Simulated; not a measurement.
# SrCa2: candidate structures, part 2 of 3

Which of 2 starting structures gives the lowest energy for SrCa2? Each is relaxed alike.

DFT PBE, scalar-relativistic, plane waves, PAW. The steps go on from the part before.

## 4. Full relaxation (candidate A)

Contents of input.yaml:

```yaml
crystal:
  lattice:
    - [6.4552340273, 0.0, 0.0]
    - [-3.2276170136, 5.590396655, 0.0]
    - [0.0, 0.0, 3.9779576901]
  atoms:
    - { symbol: Sr, position: [0.0, 0.0, 0.5] }
    - { symbol: Ca, position: [0.3333333333, 0.6666666667, 0.0] }
    - { symbol: Ca, position: [0.6666666667, 0.3333333333, 0.0] }
basis:
  ecutwfc: 420
kpoints:
  mp_grid: { grid: [12, 12, 12] }
hamiltonian:
  xc: pbe
scf:
  occupations: { method: gaussian, width: 0.1 }
output:
  forces: true
  stress: true
  eigenvalues: true
relax:
  adjacent_minimum: "off"
  f_tol: 0.01
  max_steps: 80
  cell: { stress_tol: 0.05 }
```

On the command line:

```console
dft run input.yaml --threads 1 --pin off --max-ram 2560MiB --backend cpu --events-out ev --progress --plain --runs-dir out
```

Standard output, shortened:

```text
Warning: RAYON_NUM_THREADS=1 ignored (pool sized by the plan → 1); use --threads N
[...]
Pseudopotentials: kind: paw
Pseudopotential: Sr, paw, valence charge 10, recommended cutoff 420 eV (normal), Sr.paw
Pseudopotential: Ca, paw, valence charge 10, recommended cutoff 420 eV (normal), Ca.paw
Functional definition: PBE
[...]
Crystal: 3 atoms, lattice volume = 143.554 Å³
[...]
  cell:  # Å, volume = 141.0428 Å³
    - [6.465338373614933, -2.891259184661362e-11, 0.0]
    - [-3.2326691867824273, 5.599147275627355, 0.0]
    - [0.0, 0.0, 3.896167583845253]
  atoms:
    - { symbol: Sr, position: [-4.096845716670229e-36, -2.3924086837008693e-36, 0.49999999999999994] }
    - { symbol: Ca, position: [0.3333333333333333, 0.6666666666666665, 0.0] }
    - { symbol: Ca, position: [0.6666666666666667, 0.3333333333333333, 0.0] }
```

Wall time 2.3 min (1 thread of Arm Neoverse N1, shared host); peak memory 0.57 GiB.

Step by step:

| step | energy from step 1 (eV/cell) | largest force component (eV/Å) | pressure (GPa) | volume (Å³) |
| --- | --- | --- | --- | --- |
| 1 | 0.0000 | 0.0000 | -0.18 | 143.55 |
| 2 | -0.0021 | 0.0000 | -0.11 | 142.72 |
| 3 | -0.0041 | 0.0000 | 0.03 | 141.04 |
| 4 | -0.0041 | 0.0000 | 0.03 | 141.04 |

Step 1 is the start. Step 4 repeats the geometry before it on a plane-wave basis chosen anew for that cell, so its energy need not be comparable with the rows above.

|  | before | after | change |
| --- | --- | --- | --- |
| a (Å) | 6.455 | 6.465 | +0.2 % |
| b (Å) | 6.455 | 6.465 | +0.2 % |
| c (Å) | 3.978 | 3.896 | -2.1 % |
| volume (Å³/atom) | 47.85 | 47.01 | -1.7 % |
| shortest distance (Å) | 3.727 | 3.733 | +0.2 % |
| space group (0.01 Å) | P6/mmm | P6/mmm | same |

The run keeps the 24 symmetry operations of the start, so it could not have lowered the symmetry.

## 5. Candidate B: Cu2Sb type (P4/nmm, No. 129)

The structure is tetragonal, space group P4/nmm (No. 129). The conventional cell has a = 4.761 Å, b = 4.761 Å, c = 7.265 Å, α = 90.00°, β = 90.00°, γ = 90.00°. Around Sr (site symmetry 4mm) lie 9 Ca at 3.12 to 3.37 Å. Ca (site symmetry -4m2) has 8 Ca at 3.08 to 3.37 Å and 4 Sr at 3.23 Å as nearest neighbours. Ca (site symmetry 4mm) is surrounded by 4 Ca at 3.08 Å and 5 Sr at 3.12 to 3.37 Å.

```cif
data_structure
_symmetry_space_group_name_H-M 'P 1'
_symmetry_Int_Tables_number 1
_cell_length_a 4.7613
_cell_length_b 4.7613
_cell_length_c 7.2648
_cell_angle_alpha 90.000
_cell_angle_beta 90.000
_cell_angle_gamma 90.000
_cell_volume 164.69
loop_
_atom_site_label
_atom_site_type_symbol
_atom_site_fract_x
_atom_site_fract_y
_atom_site_fract_z
_atom_site_occupancy
Sr1 Sr 0.00000 0.50000 0.70000 1
Sr2 Sr 0.50000 0.00000 0.30000 1
Ca1 Ca 0.00000 0.00000 0.00000 1
Ca2 Ca 0.50000 0.50000 0.00000 1
Ca3 Ca 0.00000 0.50000 0.27000 1
Ca4 Ca 0.50000 0.00000 0.73000 1
```

## 6. Probe: one point at the start (candidate B)

Contents of input.yaml:

```yaml
crystal:
  lattice:
    - [4.7612935937, 0.0, 0.0]
    - [0.0, 4.7612935937, 0.0]
    - [0.0, 0.0, 7.2647893986]
  atoms:
    - { symbol: Sr, position: [0.0, 0.5, 0.7] }
    - { symbol: Sr, position: [0.5, 0.0, 0.3] }
    - { symbol: Ca, position: [0.0, 0.0, 0.0] }
    - { symbol: Ca, position: [0.5, 0.5, 0.0] }
    - { symbol: Ca, position: [0.0, 0.5, 0.27] }
    - { symbol: Ca, position: [0.5, 0.0, 0.73] }
basis:
  ecutwfc: 420
kpoints:
  mp_grid: { grid: [4, 4, 4] }
hamiltonian:
  xc: pbe
scf:
  occupations: { method: gaussian, width: 0.1 }
  lower_state_search: "off"
output:
  forces: true
  stress: true
  eigenvalues: true
```

On the command line:

```console
dft run input.yaml --threads 1 --pin off --max-ram 2560MiB --backend cpu --events-out ev --progress --plain --runs-dir out
```

Standard output, shortened:

```text
Warning: RAYON_NUM_THREADS=1 ignored (pool sized by the plan → 1); use --threads N
[...]
[... 4 set-up lines as earlier in the session ...]
[...]
Crystal: 6 atoms, lattice volume = 164.692 Å³
[...]
  atom   3  Ca     0.00000000     0.00000000    -0.00000000
  atom   4  Ca     0.00000000     0.00000000    -0.00000000
  atom   5  Ca     0.00000000     0.00000000     1.36901669
  atom   6  Ca     0.00000000     0.00000000    -1.36901669
[...]
--- Stress (GPa, compression-positive) ---
       18.043679       0.000000       0.000000
        0.000000      18.043679       0.000000
        0.000000       0.000000      20.420543
  P = ⅓ Tr σ = 18.8360 GPa (188.360 kbar)
--- Band table (eV; the first three rows and the last of 18) ---
[...]
```

Run time: 11 s. Hardware: 1 thread of Arm Neoverse N1, shared host; peak memory 0.38 GiB.

The probe gives pressure 18.8 GPa, largest force 1.37 eV/Å, gap on this mesh none (metal). Stress or forces are large, so a loose relaxation on a coarse mesh comes first.

## 7. A loose first relaxation (candidate B)

Changes to input.yaml since step 6:

```diff
@@ -25 +25,6 @@
   eigenvalues: true
+relax:
+  adjacent_minimum: "off"
+  f_tol: 0.04
+  max_steps: 70
+  cell: { stress_tol: 0.4 }
```

On the command line:

```console
dft run input.yaml --threads 1 --pin off --max-ram 2560MiB --backend cpu --events-out ev --progress --plain --runs-dir out
```

Standard output:

```text
Warning: RAYON_NUM_THREADS=1 ignored (pool sized by the plan → 1); use --threads N
[... 9 set-up lines as earlier in the session ...]
Crystal: 6 atoms, lattice volume = 164.692 Å³
Basis set: ecut = 420 eV, 3209 PW (Γ), exchange–correlation on 64×64×100 points (8 copies of the dense FFT grid, shifted against one another)
Bands: 36, of which v1, the nominal top of the filled ones, is band 30 counted from 1 (29 counted from 0)
Symmetry: 16 space group operations
Space group: P4/nmm (ITA 129), of the structure as read, at distance tolerance 5.5e-5 Å
k-points: 18 of 64
[... 8 set-up lines as earlier in the session ...]
SCF iter   1: F=—  HF=-14349.165882 eV  |F-HF|=—  |Δ(HF+E_count)|=         —  Δρ=3.07e-3  dr2=1.87e-2  ethr=1.77e-3  ⟨swp⟩=9.6  Hψ=3261  notcnv=0
preconditioner: auto → Kerker (q_TF=auto, 2.306 Å⁻¹)  [metal: Δε(μ)=0.010 eV  Ē_g=1.921 eV  σ=0.100 eV  W_gap=0.05  n_scr=36 (ndim 8)  ℏωp=10.0 eV  f_vac=0.000  D(μ)=9.33/eV (n_scr^D=106)]
SCF iter   2: F=—  HF=-14349.171111 eV  |F-HF|=—  |Δ(HF+E_count)|=   5.23e-3  Δρ=1.85e-3  dr2=7.67e-3  ethr=3.12e-5  ⟨swp⟩=3.2  Hψ=1354  notcnv=0
SCF iter   3: F=—  HF=-14349.171248 eV  |F-HF|=—  |Δ(HF+E_count)|=   1.37e-4  Δρ=4.11e-4  dr2=4.30e-4  ethr=1.28e-5  ⟨swp⟩=2.1  Hψ=896  notcnv=0
SCF iter   4: F=—  HF=-14349.171215 eV  |F-HF|=—  |Δ(HF+E_count)|=   3.27e-5  Δρ=1.47e-4  dr2=4.55e-5  ethr=7.16e-7  ⟨swp⟩=1.9  Hψ=751  notcnv=0
SCF iter   5: F=—  HF=-14349.171095 eV  |F-HF|=—  |Δ(HF+E_count)|=   1.20e-4  Δρ=5.15e-5  dr2=5.91e-6  ethr=7.58e-8  ⟨swp⟩=2.0  Hψ=1084  notcnv=0
SCF iter   6: F=—  HF=-14349.171094 eV  |F-HF|=—  |Δ(HF+E_count)|=   7.83e-7  Δρ=1.38e-5  dr2=5.94e-7  ethr=9.86e-9  ⟨swp⟩=2.0  Hψ=1095  notcnv=0
SCF iter   7: F=-14349.171095 eV  HF=-14349.171095 eV  |F-HF|=4.23e-9  |Δ(HF+E_count)|=   3.58e-8  Δρ=3.13e-6  dr2=2.40e-8  ethr=1.67e-10  ⟨swp⟩=8.3  Hψ=3129  notcnv=0
SCF 1 converged in 7 iterations: F = -14349.171095 eV  dr2 = 2.40e-8
relax step   1: F+E_penalty+E_count = -14349.17109453 eV  Δ(F+E_penalty+E_count) = +0.000e0 eV  max|allowed force component| = 1.369e0 eV/Å  Δτ_max = 0.0000 Å  P = +18.836 GPa  Ω = 164.692 Å³  (7 SCF iters, dr2 threshold 1.00e-7 eV, accepted)
Crystal: 6 atoms, lattice volume = 187.500 Å³
Basis set: ecut = 420 eV, 3709 PW (Γ), exchange–correlation on 64×64×100 points (8 copies of the dense FFT grid, shifted against one another)
[... 2 set-up lines as earlier in the session ...]
iter 1 solved again at ethr=2.57e-3 eV; its pass at ethr=3.10e-3 eV (dr2=1.54e0 eV) is discarded
SCF iter   1: F=—  HF=-14351.855685 eV  |F-HF|=—  |Δ(HF+E_count)|=         —  Δρ=9.08e-3  dr2=1.54e0  ethr=2.57e-3  ⟨swp⟩=1.0  Hψ=3415  notcnv=0
preconditioner: auto → Kerker (q_TF=auto, 2.256 Å⁻¹)  [metal: Δε(μ)=0.037 eV  Ē_g=1.931 eV  σ=0.100 eV  W_gap=0.21  n_scr=36 (ndim 8)  ℏωp=9.4 eV  f_vac=0.000  D(μ)=6.77/eV (n_scr^D=50)]
SCF iter   2: F=—  HF=-14351.722116 eV  |F-HF|=—  |Δ(HF+E_count)|=   1.34e-1  Δρ=5.26e-3  dr2=5.21e-1  ethr=2.57e-3  ⟨swp⟩=1.7  Hψ=669  notcnv=0
SCF iter   3: F=—  HF=-14351.660271 eV  |F-HF|=—  |Δ(HF+E_count)|=   6.18e-2  Δρ=6.37e-4  dr2=7.34e-4  ethr=8.68e-4  ⟨swp⟩=3.2  Hψ=959  notcnv=0
SCF iter   4: F=—  HF=-14351.660937 eV  |F-HF|=—  |Δ(HF+E_count)|=   6.66e-4  Δρ=2.55e-4  dr2=1.65e-4  ethr=1.22e-6  ⟨swp⟩=3.4  Hψ=1496  notcnv=0
SCF iter   5: F=—  HF=-14351.661099 eV  |F-HF|=—  |Δ(HF+E_count)|=   1.61e-4  Δρ=9.73e-5  dr2=1.37e-5  ethr=2.75e-7  ⟨swp⟩=2.0  Hψ=1102  notcnv=0
SCF iter   6: F=—  HF=-14351.661096 eV  |F-HF|=—  |Δ(HF+E_count)|=   2.88e-6  Δρ=3.23e-5  dr2=1.93e-6  ethr=2.28e-8  ⟨swp⟩=2.1  Hψ=1111  notcnv=0
SCF iter   7: F=-14351.661096 eV  HF=-14351.661096 eV  |F-HF|=5.07e-8  |Δ(HF+E_count)|=   6.68e-8  Δρ=8.71e-6  dr2=1.49e-7  ethr=1.00e-9  ⟨swp⟩=7.9  Hψ=3096  notcnv=0
SCF 2 converged in 7 iterations: F = -14351.661096 eV  dr2 = 1.49e-7
relax step   2: F+E_penalty+E_count = -14351.66109575 eV  Δ(F+E_penalty+E_count) = -2.490e0 eV  max|allowed force component| = 6.429e-1 eV/Å  Δτ_max = 0.0833 Å  P = +12.484 GPa  Ω = 187.500 Å³  energy of the carried Pulay correction = -7.841e-4 eV  (7 SCF iters, dr2 threshold 6.00e-7 eV, accepted)
Crystal: 6 atoms, lattice volume = 207.034 Å³
Basis set: ecut = 420 eV, 4035 PW (Γ), exchange–correlation on 64×64×100 points (8 copies of the dense FFT grid, shifted against one another)
iter 1 solved again at ethr=6.05e-4 eV; its pass at ethr=3.10e-3 eV (dr2=3.63e-1 eV) is discarded
SCF iter   1: F=—  HF=-14353.084651 eV  |F-HF|=—  |Δ(HF+E_count)|=         —  Δρ=4.18e-3  dr2=3.74e-1  ethr=6.05e-4  ⟨swp⟩=1.0  Hψ=3309  notcnv=0
preconditioner: auto → Kerker (q_TF=auto, 2.219 Å⁻¹)  [metal: Δε(μ)=0.075 eV  Ē_g=1.921 eV  σ=0.100 eV  W_gap=0.40  n_scr=36 (ndim 8)  ℏωp=8.9 eV  f_vac=0.000  D(μ)=8.71/eV (n_scr^D=74)]
SCF iter   2: F=—  HF=-14353.055566 eV  |F-HF|=—  |Δ(HF+E_count)|=   2.91e-2  Δρ=2.40e-3  dr2=1.22e-1  ethr=6.05e-4  ⟨swp⟩=1.1  Hψ=651  notcnv=0
SCF iter   3: F=—  HF=-14353.042005 eV  |F-HF|=—  |Δ(HF+E_count)|=   1.36e-2  Δρ=2.98e-4  dr2=2.49e-4  ethr=2.03e-4  ⟨swp⟩=2.2  Hψ=750  notcnv=0
SCF iter   4: F=—  HF=-14353.042880 eV  |F-HF|=—  |Δ(HF+E_count)|=   8.75e-4  Δρ=1.31e-4  dr2=4.29e-5  ethr=4.15e-7  ⟨swp⟩=3.7  Hψ=1409  notcnv=0
SCF iter   5: F=—  HF=-14353.042878 eV  |F-HF|=—  |Δ(HF+E_count)|=   1.67e-6  Δρ=5.55e-5  dr2=6.22e-6  ethr=7.15e-8  ⟨swp⟩=2.0  Hψ=1121  notcnv=0
SCF iter   6: F=—  HF=-14353.042877 eV  |F-HF|=—  |Δ(HF+E_count)|=   1.38e-6  Δρ=1.77e-5  dr2=7.55e-7  ethr=1.04e-8  ⟨swp⟩=2.0  Hψ=826  notcnv=0
SCF iter   7: F=-14353.042877 eV  HF=-14353.042877 eV  |F-HF|=1.53e-8  |Δ(HF+E_count)|=   9.81e-8  Δρ=2.73e-6  dr2=3.13e-8  ethr=1.00e-9  ⟨swp⟩=8.2  Hψ=3058  notcnv=0
SCF 3 converged in 7 iterations: F = -14353.042877 eV  dr2 = 3.13e-8
relax step   3: F+E_penalty+E_count = -14353.04287679 eV  Δ(F+E_penalty+E_count) = -1.382e0 eV  max|allowed force component| = 2.637e-1 eV/Å  Δτ_max = 0.0331 Å  P = +8.337 GPa  Ω = 207.034 Å³  energy of the carried Pulay correction = -1.380e-3 eV  (7 SCF iters, dr2 threshold 6.00e-7 eV, accepted)
[... from here on, the SCF cycles and remarks between the steps are left out ...]
relax step   4: F+E_penalty+E_count = -14353.95937186 eV  Δ(F+E_penalty+E_count) = -9.165e-1 eV  max|allowed force component| = 1.263e-1 eV/Å  Δτ_max = 0.0175 Å  P = +5.240 GPa  Ω = 227.153 Å³  energy of the carried Pulay correction = -1.932e-3 eV  (6 SCF iters, dr2 threshold 6.00e-7 eV, accepted)
relax step   5: F+E_penalty+E_count = -14354.52753871 eV  Δ(F+E_penalty+E_count) = -5.682e-1 eV  max|allowed force component| = 5.609e-2 eV/Å  Δτ_max = 0.0123 Å  P = +2.908 GPa  Ω = 247.573 Å³  energy of the carried Pulay correction = -2.439e-3 eV  (6 SCF iters, dr2 threshold 6.00e-7 eV, accepted)
relax step   6: F+E_penalty+E_count = -14354.81473236 eV  Δ(F+E_penalty+E_count) = -2.872e-1 eV  max|allowed force component| = 3.828e-2 eV/Å  Δτ_max = 0.0232 Å  P = +1.135 GPa  Ω = 267.416 Å³  energy of the carried Pulay correction = -2.887e-3 eV  (7 SCF iters, dr2 threshold 6.00e-7 eV, accepted)
relax step   7: F+E_penalty+E_count = -14354.87898548 eV  Δ(F+E_penalty+E_count) = -6.425e-2 eV  max|allowed force component| = 2.205e-2 eV/Å  Δτ_max = 0.0340 Å  P = -0.028 GPa  Ω = 282.149 Å³  energy of the carried Pulay correction = -3.195e-3 eV  (6 SCF iters, dr2 threshold 6.00e-7 eV, accepted)
relax step   8: F+E_penalty+E_count = -14355.02409876 eV  Δ(F+E_penalty+E_count) = -1.451e-1 eV  max|allowed force component| = 1.654e-2 eV/Å  Δτ_max = 0.0000 Å  P = +0.707 GPa  Ω = 282.149 Å³  stress off target by 1.33e0 GPa  SCF on the basis re-selected at this cell (its energy is not comparable with the rows above)  (6 SCF iters)
relax step   9: F+E_penalty+E_count = -14355.06569534 eV  Δ(F+E_penalty+E_count) = -4.160e-2 eV  max|allowed force component| = 5.893e-3 eV/Å  Δτ_max = 0.0242 Å  P = +0.229 GPa  Ω = 291.527 Å³  energy of the carried Pulay correction = -2.761e-4 eV  (5 SCF iters, dr2 threshold 6.00e-7 eV, accepted)
relax step  10: F+E_penalty+E_count = -14355.07662475 eV  Δ(F+E_penalty+E_count) = -1.093e-2 eV  max|allowed force component| = 8.685e-4 eV/Å  Δτ_max = 0.0249 Å  P = -0.011 GPa  Ω = 295.495 Å³  energy of the carried Pulay correction = -3.986e-4 eV  (5 SCF iters, dr2 threshold 6.00e-7 eV, accepted)
Basis set: ecut = 420 eV, 5741 PW (Γ), exchange–correlation on 80×80×144 points (8 copies of the dense FFT grid, shifted against one another)
iter 1 solved again at ethr=6.24e-7 eV; its pass at ethr=3.10e-3 eV (dr2=3.74e-4 eV) is discarded
SCF iter   1: F=—  HF=-14355.077037 eV  |F-HF|=—  |Δ(HF+E_count)|=         —  Δρ=4.11e-5  dr2=1.02e-6  ethr=6.24e-7  ⟨swp⟩=4.8  Hψ=5494  notcnv=0
preconditioner: auto → Kerker (q_TF=auto, 2.092 Å⁻¹)  [metal: Δε(μ)=0.029 eV  Ē_g=1.815 eV  σ=0.100 eV  W_gap=0.16  n_scr=46 (ndim 8)  ℏωp=7.5 eV  f_vac=0.000  D(μ)=11.53/eV (n_scr^D=108)]
SCF iter   2: F=—  HF=-14355.077014 eV  |F-HF|=—  |Δ(HF+E_count)|=   2.30e-5  Δρ=2.14e-5  dr2=3.39e-7  ethr=1.70e-9  ⟨swp⟩=2.7  Hψ=1239  notcnv=0
SCF iter   3: F=—  HF=-14355.077015 eV  |F-HF|=—  |Δ(HF+E_count)|=   4.57e-7  Δρ=2.01e-6  dr2=2.10e-8  ethr=5.64e-10  ⟨swp⟩=2.1  Hψ=1152  notcnv=0
SCF iter   4: F=—  HF=-14355.077015 eV  |F-HF|=—  |Δ(HF+E_count)|=  8.29e-10  Δρ=8.27e-7  dr2=4.86e-9  ethr=6.40e-12  ⟨swp⟩=6.1  Hψ=2565  notcnv=0
SCF iter   5: F=-14355.077015 eV  HF=-14355.077015 eV  |F-HF|=3.82e-11  |Δ(HF+E_count)|=  1.91e-10  Δρ=2.38e-7  dr2=3.94e-10  ethr=6.40e-12  ⟨swp⟩=4.9  Hψ=2090  notcnv=0
SCF 11 converged in 5 iterations: F = -14355.077015 eV  dr2 = 3.94e-10
relax step  11: F+E_penalty+E_count = -14355.07701451 eV  Δ(F+E_penalty+E_count) = -3.898e-4 eV  max|allowed force component| = 7.447e-4 eV/Å  Δτ_max = 0.0000 Å  P = -0.012 GPa  Ω = 295.495 Å³  stress off target by 1.53e-2 GPa  SCF on the basis re-selected at this cell (its energy is not comparable with the rows above)  (5 SCF iters)
basis re-selected at this cell: Δ(F+E_penalty+E_count) = -3.898e-4 eV, ΔP = -0.001 GPa vs the last step (what re-selecting the basis moved, of the pressure what is left beyond the Pulay correction that the steps carried, after the strain that the cell walked since its last selection, with what the two solves' SCF thresholds leave and, on support functions, any second-order correction that the steps lacked; it is no measure of the basis error at this ecutwfc). The dense FFT grid was sized anew with the basis: this SCF ran on 40×40×72 points, the steps before it on 40×40×64, so part of this shift can come from that change (see relax.cell in the input reference). This SCF's stress stands 1.53e-2 GPa from its target on what of the cell is left free (relax.cell.stress_tol is 4.00e-1 GPa) and its largest allowed force component is 7.45e-4 eV/Å (relax.f_tol is 4.00e-2 eV/Å): within both
SCF converged after 5 iterations
Free energy (F): -14355.077015 eV
Harris-Foulkes:  -14355.077015 eV  (|F-HF|=3.82e-11)
Internal energy: -14355.019381 eV  (E = F + TS)
E sigma→0 (E₀):  -14355.048198 eV
Entropy (-TS):   -0.057633 eV (-9.606 meV/atom)
Fermi energy:    4.518564 eV
--- Per-component energies (eV) ---
  E_band       = -1004.130387
  E_kinetic    = 1583.989444
  E_local      = -5236.010217  (includes V_loc(G=0)·N_el)
  E_nonlocal   = 660.315912
  E_hartree    = 1660.914615
  E_xc         = -885.205573
  E_vxc        = -994.923676  (∫ρ·V_xc dr)
  E_paw        = -8822.370401  (= ΣΔE_a)
  E_vpaw       = -339.330965  (= ΣTr[D̂ρ^β])
  E_aug_tail   = -0.000027  (compensation charges beyond the density's cutoff)
  E_ewald      = -3316.653134
  E_smearing   = -0.057633  (= −TS)
  E_closure    = 0.000000  (closes the sum)
  Σ components = -14355.077015   (vs F -14355.077015, Δ=0.00e0)
--- Forces (eV/Å), atoms counted from 1 ---
  atom   1  Sr     0.00000000     0.00000000    -0.00008610
  atom   2  Sr     0.00000000     0.00000000     0.00008610
  atom   3  Ca     0.00000000     0.00000000     0.00000000
  atom   4  Ca     0.00000000     0.00000000     0.00000000
  atom   5  Ca     0.00000000     0.00000000     0.00074472
  atom   6  Ca     0.00000000     0.00000000    -0.00074472
  max |Σ_I F_I| component: 2.17e-19 eV/Å
--- Stress (GPa, compression-positive) ---
       -0.010275       0.000000       0.000000
        0.000000      -0.010275       0.000000
        0.000000       0.000000      -0.015306
  P = ⅓ Tr σ = -0.0120 GPa (-0.120 kbar)
--- Band table (eV; the first three rows and the last of 18) ---
  k-point 0: bands = ["-37.8078", "-37.8077", "-37.4609", "-37.4515", "-32.0078", "-32.0073", "-18.8087", "-18.8056", "-18.7895", "-18.7895", "-18.7880", "-18.7880", "-18.4749", "-18.4749", "-18.4502", "-18.4387", "-18.4088", "-18.4088", "-13.9996", "-13.9898", "-13.9839", "-13.9839", "-13.9786", "-13.9786", "0.7786", "2.3660", "2.7394", "4.1828", "4.3276", "4.9058", "5.0283", "5.1835", "5.1835", "5.2337", "5.2337", "5.2483"]
  k-point 1: bands = ["-37.8078", "-37.8077", "-37.4609", "-37.4515", "-32.0078", "-32.0073", "-18.8091", "-18.8053", "-18.7894", "-18.7894", "-18.7881", "-18.7881", "-18.4749", "-18.4749", "-18.4502", "-18.4387", "-18.4088", "-18.4088", "-13.9994", "-13.9901", "-13.9840", "-13.9840", "-13.9785", "-13.9785", "0.8831", "1.8539", "3.3161", "4.2628", "4.3986", "4.7611", "4.8615", "5.1174", "5.1174", "5.2888", "5.3291", "5.3291"]
  k-point 2: bands = ["-37.8078", "-37.8078", "-37.4609", "-37.4515", "-32.0078", "-32.0073", "-18.8094", "-18.8050", "-18.7893", "-18.7893", "-18.7882", "-18.7882", "-18.4749", "-18.4749", "-18.4502", "-18.4387", "-18.4088", "-18.4088", "-13.9991", "-13.9904", "-13.9840", "-13.9840", "-13.9785", "-13.9785", "1.0721", "1.4747", "3.7780", "4.4672", "4.4755", "4.4899", "4.5963", "5.0870", "5.0870", "5.3473", "5.3935", "5.3935"]
  k-point 17: bands = ["-37.8077", "-37.8077", "-37.4562", "-37.4562", "-32.0074", "-32.0074", "-18.8085", "-18.8085", "-18.7922", "-18.7922", "-18.7887", "-18.7887", "-18.4820", "-18.4820", "-18.4429", "-18.4429", "-18.4031", "-18.4031", "-13.9938", "-13.9938", "-13.9899", "-13.9899", "-13.9828", "-13.9828", "3.2978", "3.2978", "3.3583", "3.3583", "3.6932", "3.6932", "4.2783", "4.2783", "4.9220", "4.9220", "5.5639", "5.5639"]
--- Relaxed structure (9 steps of the walk, 9 accepted, 2 SCFs on fresh bases) ---
  F+E_penalty+E_count = -14355.07701451 eV   max|allowed force component| = 7.447e-4 eV/Å   (the final SCF, on the basis selected at the relaxed cell)
  cell:  # Å, volume = 295.4945 Å³
    - [5.504816211459438, 5.353335249313027e-33, 0.0]
    - [6.022502155477155e-33, 5.504816211459438, 0.0]
    - [0.0, 0.0, 9.751328714945906]
  atoms:
    - { symbol: Sr, position: [7.367063328115155e-36, 0.5000000000000001, 0.6747826118301299] }
    - { symbol: Sr, position: [0.5000000000000001, 2.640028949574763e-36, 0.32521738816987017] }
    - { symbol: Ca, position: [8.631117089507613e-36, -3.4432297771262245e-36, 2.387851017830065e-19] }
    - { symbol: Ca, position: [0.5000000000000001, 0.5000000000000001, 2.3878510178300646e-19] }
    - { symbol: Ca, position: [-1.475387749625218e-35, 0.5000000000000001, 0.2739764130363301] }
    - { symbol: Ca, position: [0.5000000000000001, 2.403018869313681e-36, 0.72602358696367] }
```

Run time: 2.6 min. Hardware: 1 thread of Arm Neoverse N1, shared host; peak memory 0.52 GiB.

The steps of the relaxation:

| step | E - E(step 1) (eV/cell) | largest force component (eV/Å) | pressure (GPa) | volume (Å³) |
| --- | --- | --- | --- | --- |
| 1 | 0.0000 | 1.3690 | 18.84 | 164.69 |
| 2 | -2.4900 | 0.6429 | 12.48 | 187.50 |
| 3 | -3.8718 | 0.2637 | 8.34 | 207.03 |
| 4 | -4.7883 | 0.1263 | 5.24 | 227.15 |
| 5 | -5.3564 | 0.0561 | 2.91 | 247.57 |
| 6 | -5.6436 | 0.0383 | 1.13 | 267.42 |
| 7 | -5.7079 | 0.0221 | -0.03 | 282.15 |
| 8 | -5.8530 | 0.0165 | 0.71 | 282.15 |
| 9 | -5.8946 | 0.0059 | 0.23 | 291.53 |
| 10 | -5.9055 | 0.0009 | -0.01 | 295.49 |
| 11 | -5.9059 | 0.0007 | -0.01 | 295.49 |

Step 1 is the start. Steps 8, 11 each repeat the geometry before them on a plane-wave basis chosen anew, so the energy can jump there without any move.

|  | before | after | change |
| --- | --- | --- | --- |
| a (Å) | 4.761 | 5.505 | +15.6 % |
| b (Å) | 4.761 | 5.505 | +15.6 % |
| c (Å) | 7.265 | 9.751 | +34.2 % |
| volume (Å³/atom) | 27.45 | 49.25 | +79.4 % |
| shortest distance (Å) | 3.085 | 3.836 | +24.4 % |
| space group (0.01 Å) | P4/nmm | P4/nmm | same |

The run keeps the 16 symmetry operations of the start, so it could not have lowered the symmetry.

[end of part 2 of 3]
